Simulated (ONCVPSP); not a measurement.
# Pseudopotential generation for Co: ONCV, PBEsol

Do these settings give a usable potential? It is generated, then checked for transferability, scattering, ghosts and hardness.

Program: ONCVPSP 4.0.1.1 (patched build). Reference atom: PBEsol, scalar-relativistic, spherical and spin-unpolarised. All values are calculated.

## Step 1: Settings

Typed settings, in words:

```
element                 : cobalt (Co, Z = 27)
type                    : optimised norm-conserving Vanderbilt (ONCV)
frozen core             : [Ne]
valence charge          : 17
reference configuration : 3s2 3p6 3d7 4s2
partial waves           : 3s+4s: rc 1.40 bohr, ncon 5, nbas 9, qcut 8.6 1/bohr, 2 projectors; 3p: rc 1.30 bohr, ncon 3, nbas 7, qcut 8.8 1/bohr, 1 projector; 3d: rc 0.95 bohr, ncon 4, nbas 9, qcut 14.9 1/bohr, 2 projectors, debl 0.9 Ha; f scattering state at 0.42 Ha: rc 1.30 bohr, ncon 4, nbas 7, qcut 7.5 1/bohr, 2 projectors, debl 2.4 Ha
local potential         : polynomial inside 0.70 bohr (lpopt 1, dvloc0 2 Ha)
core correction         : not asked for
```

## Step 2: Generating the potential

The input, Co.dat:

```
# ATOM AND REFERENCE CONFIGURATION
# atsym  z   nc   nv     iexc    psfile
  Co 27.00    3    4  -116133      upf
#
#   n    l    f
    1    0    2.00
    2    0    2.00
    2    1    6.00
    3    0    2.00
    3    1    6.00
    3    2    7.00
    4    0    2.00
#
# PSEUDOPOTENTIAL AND OPTIMIZATION
# lmax
    3
#
#   l,   rc,      ep,       ncon, nbas, qcut
    0    1.40    0.00    5    9    8.60
    1    1.30    0.00    3    7    8.80
    2    0.95    0.00    4    9   14.90
    3    1.30    0.42    4    7    7.50
#
# LOCAL POTENTIAL
# lloc, lpopt,  rc(5),   dvloc0
    4    1    0.70    2.00
#
# VANDERBILT-KLEINMAN-BYLANDER PROJECTORs
# l, nproj, debl
    0    2    0.40
    1    1    1.80
    2    2    0.90
    3    2    2.40
#
# MODEL CORE CHARGE
# icmod, fcfact, rcfact
    0    0.00    0.00
#
# LOG DERIVATIVE ANALYSIS
# epsh1, epsh2, depsh
   -5.00    5.00    0.04
#
# OUTPUT GRID
# rlmax, drl
    6.00    0.01
#
# TEST CONFIGURATIONS
# ncnf
    4
# nvcnf
#   n    l    f
    4
    3    0    2.00
    3    1    6.00
    3    2    7.00
    4    0    1.00
#
    4
    3    0    2.00
    3    1    6.00
    3    2    7.00
    4    0    0.00
#
    4
    3    0    2.00
    3    1    6.00
    3    2    6.00
    4    0    0.00
#
    5
    3    0    2.00
    3    1    6.00
    3    2    7.00
    4    0    0.00
    4    1    2.00
#
```

The run is started by

```
$ oncvpsp.x < Co.dat > Co.out
```

Output in Co.out (without the consistency checks and plot data):

```text
ONCVPSP  (Optimized Norm-Conservinng Vanderbilt PSeudopotential)
scalar-relativistic version 4.0.1.1, modified

#   n    l    f        energy (Ha)
    1    0    2.00    -2.7876397E+02
    2    0    2.00    -3.3003638E+01
    2    1    6.00    -2.8276911E+01
    3    0    2.00    -3.7534896E+00
    3    1    6.00    -2.4074667E+00
    3    2    7.00    -3.0244096E-01
    4    0    2.00    -2.0173199E-01

Reference configufation results
  iterations    31
  all-electron total energy (Ha)   -1.39190198D+03

Begin loop to  construct optimized pseudo wave functions
and semi-local pseudopoentials for all angular momenta

Calculating optimized projector #   1

 for l=   0

    Fraction of norm inside rc  0.966958
    Optimizing pswf for qcut=   8.61 a_B^-1,  ecut=  37.04 Ha
    Residual kinetic energy error=  3.14D-05 Ha

    Energy error per electron        Cutoff
         Ha          eV             Ha
         0.01000     0.27211       16.48
         0.00100     0.02721       27.43
         0.00010     0.00272       33.56
         0.00001     0.00027       83.27

Calculating optimized projector #   2

 for l=   0

    Fraction of norm inside rc  0.052692
    Optimizing pswf for qcut=   8.61 a_B^-1,  ecut=  37.04 Ha
    Residual kinetic energy error=  1.61D-05 Ha

    Energy error per electron        Cutoff
         Ha          eV             Ha
         0.01000     0.27211        7.73
         0.00100     0.02721       22.88
         0.00010     0.00272       31.58
         0.00001     0.00027       40.07

Calculating optimized projector #   1

 for l=   1

    Fraction of norm inside rc  0.915039
    Optimizing pswf for qcut=   8.80 a_B^-1,  ecut=  38.71 Ha
    Residual kinetic energy error=  2.84D-05 Ha

    Energy error per electron        Cutoff
         Ha          eV             Ha
         0.01000     0.27211       25.63
         0.00100     0.02721       31.34
         0.00010     0.00272       35.97
         0.00001     0.00027       67.76

   Wellstate for l =  2  n =  4
     eigenvalue =   0.5976
     asymptotic potential =   1.0976
     half-point radius =  4.1392

Calculating optimized projector #   1

 for l=   2

    Fraction of norm inside rc  0.525337
    Optimizing pswf for qcut=  14.90 a_B^-1,  ecut= 111.04 Ha
    Residual kinetic energy error=  2.51D-05 Ha

    Energy error per electron        Cutoff
         Ha          eV             Ha
         0.01000     0.27211       76.84
         0.00100     0.02721       92.14
         0.00010     0.00272      103.32
         0.00001     0.00027      182.00

Calculating optimized projector #   2

 for l=   2

    Fraction of norm inside rc  0.071798
    Optimizing pswf for qcut=  14.90 a_B^-1,  ecut= 111.04 Ha
    Residual kinetic energy error=  5.73D-06 Ha

    Energy error per electron        Cutoff
         Ha          eV             Ha
         0.01000     0.27211       64.17
         0.00100     0.02721       82.90
         0.00010     0.00272       97.19
         0.00001     0.00027      108.36

   Wellstate for l =  3  n =  4
     eigenvalue =   0.4200
     asymptotic potential =   0.9200
     half-point radius =  7.7511

   Wellstate for l =  3  n =  5
     eigenvalue =   2.8200
     asymptotic potential =   3.3200
     half-point radius =  3.2451

Calculating optimized projector #   1

 for l=   3

    Fraction of norm inside rc  0.000390
    Optimizing pswf for qcut=   7.51 a_B^-1,  ecut=  28.23 Ha
    Residual kinetic energy error=  1.74D-06 Ha

    Energy error per electron        Cutoff
         Ha          eV             Ha
         0.01000     0.27211        1.21
         0.00100     0.02721        3.06
         0.00010     0.00272        9.78
         0.00001     0.00027       20.32

Calculating optimized projector #   2

 for l=   3

    Fraction of norm inside rc  0.083136
    Optimizing pswf for qcut=   7.51 a_B^-1,  ecut=  28.23 Ha
    Residual kinetic energy error=  1.46D-03 Ha

    Energy error per electron        Cutoff
         Ha          eV             Ha
         0.01000     0.27211       19.17
         0.00100     0.02721       29.66
         0.00010     0.00272       45.15
         0.00001     0.00027       96.95

Construct Vanderbilt / Kleinmman-Bylander projectors

B matrix Hermiticity error, ll=   0
   1   2    3.5272E-04

  Orthonormal projector coefficients  1.4807E+01  2.6312E+00

B matrix Hermiticity error, ll=   2
   1   2    9.0012E-05

  Orthonormal projector coefficients -1.3698E+01 -3.3246E+00

B matrix Hermiticity error, ll=   3
   1   2    2.7338E-06

  Orthonormal projector coefficients -1.5343E+01 -4.4519E+00

Pseudoatom total energy -145.102141

Diagnostic tests using Vanderbilt-Kleinman-Bylander pseudopotentials
  1 or more projectors used as specified by nproj input data

   l    rcore       rmatch      e in        delta e   norm test  slope test

   0   1.4015675   1.4441222  -3.7534896   0.0000054   1.0002017   1.0001810
   0   1.4015675   1.4441222  -0.2017320   0.0000038   1.0000335   1.0000261

   1   1.3044825   1.3440894  -2.4074667  -0.0000376   0.9999818   0.9999786

   2   0.9500474   0.9788929  -0.3024410   0.0000045   1.0001272   1.0001184
   2   0.9500474   0.9788929   0.5975590  -0.0000075   1.0002857   1.0002857

   3   1.3044825   1.3440894   0.4200000   0.0000504   1.0000631   1.0000631
   3   1.3044825   1.3440894   2.8200000   0.0001000   1.0001572   1.0001572

 Testing for bound ghosts
   n   l    E NL Schr. Eq   E Basis Diag.   E Cutoff

   1   0       -3.753484       -3.753483    178.64
   2   0       -0.201728       -0.101543    178.64

   2   1       -2.407504       -2.407448     91.56

   3   2       -0.302436       -0.269515    490.40

 Testing for highly-localized positive-energy ghosts
       l    <radius>/rc     E Basis Diag.   E Cutoff

Test configuration 0

   n   l     f        eae           eps        diff
   1   0  2.0000 -278.76397181
   2   0  2.0000  -33.00363803
   2   1  6.0000  -28.27691133
   3   0  2.0000   -3.75348965   -3.75348427    5.38D-06
   3   1  6.0000   -2.40746673   -2.40750431   -3.76D-05
   3   2  7.0000   -0.30244096   -0.30243646    4.50D-06
   4   0  2.0000   -0.20173199   -0.20172818    3.81D-06

    Total energies and differences
      AE_ref= -1.39190198D+03  AE_tst= -1.39190198D+03  dif=  0.00D+00
      PS_ref= -1.45102141D+02  PS_tst= -1.45102141D+02  dif=  1.48D-12
      PSP excitation error= -1.48D-12

Test configuration 1

   n   l     f        eae           eps        diff
   1   0  2.0000 -279.09026526
   2   0  2.0000  -33.32272460
   2   1  6.0000  -28.59660549
   3   0  2.0000   -4.07783580   -4.07743037    4.05D-04
   3   1  6.0000   -2.73232393   -2.73229938    2.45D-05
   3   2  7.0000   -0.62431928   -0.62441235   -9.31D-05
   4   0  1.0000   -0.46887389   -0.46882051    5.34D-05

    Total energies and differences
      AE_ref= -1.39190198D+03  AE_tst= -1.39156955D+03  dif=  3.32D-01
      PS_ref= -1.45102141D+02  PS_tst= -1.44769700D+02  dif=  3.32D-01
      PSP excitation error= -9.74D-06

Test configuration 2

   n   l     f        eae           eps        diff
   1   0  2.0000 -279.46978424
   2   0  2.0000  -33.69111342
   2   1  6.0000  -28.96592460
   3   0  2.0000   -4.45274465   -4.45180609    9.39D-04
   3   1  6.0000   -3.10755214   -3.10744312    1.09D-04
   3   2  7.0000   -0.99352301   -0.99378165   -2.59D-04

    Total energies and differences
      AE_ref= -1.39190198D+03  AE_tst= -1.39095592D+03  dif=  9.46D-01
      PS_ref= -1.45102141D+02  PS_tst= -1.44156121D+02  dif=  9.46D-01
      PSP excitation error=  4.02D-05

Test configuration 3

   n   l     f        eae           eps        diff
   1   0  2.0000 -280.20169538
   2   0  2.0000  -34.44499710
   2   1  6.0000  -29.71778738
   3   0  2.0000   -5.16071009   -5.16287149   -2.16D-03
   3   1  6.0000   -3.80682645   -3.80701448   -1.88D-04
   3   2  6.0000   -1.65852407   -1.65860299   -7.89D-05

    Total energies and differences
      AE_ref= -1.39190198D+03  AE_tst= -1.38963893D+03  dif=  2.26D+00
      PS_ref= -1.45102141D+02  PS_tst= -1.42838834D+02  dif=  2.26D+00
      PSP excitation error= -2.50D-04

Test configuration 4

   n   l     f        eae           eps        diff
   1   0  2.0000 -278.89114150
   2   0  2.0000  -33.12344556
   2   1  6.0000  -28.39712118
   3   0  2.0000   -3.88061288   -3.88054139    7.15D-05
   3   1  6.0000   -2.53487922   -2.53529419   -4.15D-04
   3   2  7.0000   -0.42526147   -0.42575105   -4.90D-04
   4   1  2.0000   -0.10275438   -0.10271448    3.99D-05

    Total energies and differences
      AE_ref= -1.39190198D+03  AE_tst= -1.39157064D+03  dif=  3.31D-01
      PS_ref= -1.45102141D+02  PS_tst= -1.44770491D+02  dif=  3.32D-01
      PSP excitation error= -3.08D-04
```

Wall time 7 s (1 thread of Neoverse-N1, shared host).

All-electron and pseudo partial waves u(r) = r·R(r), from the program's wave files:

```
r (bohr)    3p AE   3p PS
   0.070  -0.4234  0.0328
   0.140  -0.6239  0.1272
   0.210  -0.4173  0.2712
   0.280  -0.0240  0.4479
   0.350   0.3839  0.6366
   0.420   0.7218  0.8170
   0.490   0.9633  0.9714
   0.560   1.1112  1.0873
   0.630   1.1806  1.1578
   0.700   1.1905  1.1824
   0.770   1.1587  1.1660
   0.840   1.0993  1.1163
   0.910   1.0237  1.0432
   0.980   0.9399  0.9564
   1.050   0.8535  0.8643
   1.120   0.7684  0.7737
   1.190   0.6870  0.6885
   1.260   0.6108  0.6110
   1.330   0.5406  0.5406
   1.400   0.4767  0.4767
   1.470   0.4190  0.4190
   1.540   0.3673  0.3673
   1.610   0.3213  0.3213
   1.680   0.2805  0.2805
   1.750   0.2445  0.2445
   1.820   0.2128  0.2128
```

## Step 3: The configuration tests of the same run

Energies count from the reference configuration 3s2 3p6 3d7 4s2; the error is all-electron less pseudo.

| valence configuration | charge | ΔE all-electron (eV) | error AE − PS (meV) |
| --- | --- | --- | --- |
| 3s2 3p6 3d7 4s1 | +1 | 9.046 | -0.3 |
| 3s2 3p6 3d7 4s0 | +2 | 25.744 | +1.1 |
| 3s2 3p6 3d6 4s0 | +3 | 61.581 | -6.8 |
| 3s2 3p6 3d7 4s0 4p2 | 0 | 9.016 | -8.4 |

## Step 4: Scattering by logarithmic derivatives

Taken from the files of the generation run. The phase is arctan(r·R′/R) of the radial function R, unwrapped, with energies in Ha. A pole is an energy at which the radial function vanishes at the test radius. The pseudo phase is shifted by a multiple of π to meet the all-electron one at the reference energy. Levels narrower than the energy grid can be missing from the poles. The last column is the largest difference on the grid between −0.5 and +0.5 Ha.

```tsv
channel	radius (bohr)	reference (Ha)	poles AE	poles PS	window around the reference with phases within 0.05 rad (Ha)	largest difference near zero (rad)
s	1.42	-0.20	-3.38	-3.38	the whole range	0.000
p	1.32	-2.41	-1.68	-1.68	the whole range	0.002
d	0.96	-0.30	2.68	2.68	the whole range	0.000
f	1.32	0.42	none	none	the whole range	0.000
```

Phases (rad) along the scan:

```csv
E (Ha),p AE,p PS,f AE,f PS
-4.96,1.109,1.109,1.321,1.321
-4.48,1.017,1.017,1.310,1.310
-4.00,0.848,0.849,1.298,1.298
-3.52,0.454,0.455,1.284,1.284
-3.04,-0.451,-0.451,1.268,1.268
-2.56,-1.162,-1.162,1.250,1.250
-2.08,-1.446,-1.446,1.229,1.229
-1.60,-1.589,-1.589,1.204,1.204
-1.12,-1.682,-1.682,1.173,1.173
-0.64,-1.757,-1.757,1.135,1.135
-0.16,-1.828,-1.827,1.087,1.087
0.32,-1.904,-1.903,1.024,1.024
0.80,-1.997,-1.994,0.938,0.938
1.28,-2.120,-2.116,0.816,0.816
1.76,-2.302,-2.296,0.636,0.636
2.24,-2.588,-2.579,0.365,0.365
2.72,-3.017,-3.006,-0.013,-0.013
3.20,-3.506,-3.497,-0.428,-0.428
3.68,-3.881,-3.877,-0.766,-0.767
4.16,-4.119,-4.118,-0.999,-0.999
4.64,-4.269,-4.269,-1.155,-1.155
```

## Step 5: Convergence and ghost test

From the same output: the cutoffs (Ha) at which the residual kinetic energy of the hardest occupied pseudo-wave falls to 1 and 0.1 mHa per electron are 92 Ha and 103 Ha.

The program's own ghost test: no bound ghost flagged; no localised positive-energy state flagged.

Cutoff (Ha) at which the first wave of each channel reaches a given error (Ha per electron):

| error | s | p | d | f |
| --- | --- | --- | --- | --- |
| 1.0e-02 | 16.5 | 25.6 | 76.8 | 1.2 |
| 3.2e-03 | 23.3 | 28.5 | 84.7 | 1.8 |
| 1.0e-03 | 27.4 | 31.3 | 92.1 | 3.1 |
| 3.2e-04 | 30.7 | 33.8 | 97.9 | 5.7 |
| 1.0e-04 | 33.6 | 36.0 | 103.3 | 9.8 |
| 3.2e-05 | 38.2 | 39.1 | 110.0 | 15.0 |
| 1.0e-05 | 83.3 | 67.8 | 182.0 | 20.3 |

## Step 6: What came out

```
                                                quantity                              value
  cutoffs for 1 and 0.1 mHa per electron, occupied waves                   92 Ha and 103 Ha
                                            bound ghosts                         none found
                                          GHOST(+) flags                 none at low energy
                            largest test error (AE − PS)  -8.4 meV, for 3s2 3p6 3d7 4s0 4p2
largest phase difference near zero energy, channels read                          0.002 rad
```

By total energies transferability is good: the largest error is 8.4 meV on 9.0 eV, for 3s2 3p6 3d7 4s0 4p2. By its cutoff, 92 Ha for the looser tolerance, it is very hard. At the looser tolerance the 3d wave is the slowest; 3p needs 31 Ha. It is free of bound ghosts as far as tested. Near zero energy the phases of the channels with partial waves agree within 0.002 rad.
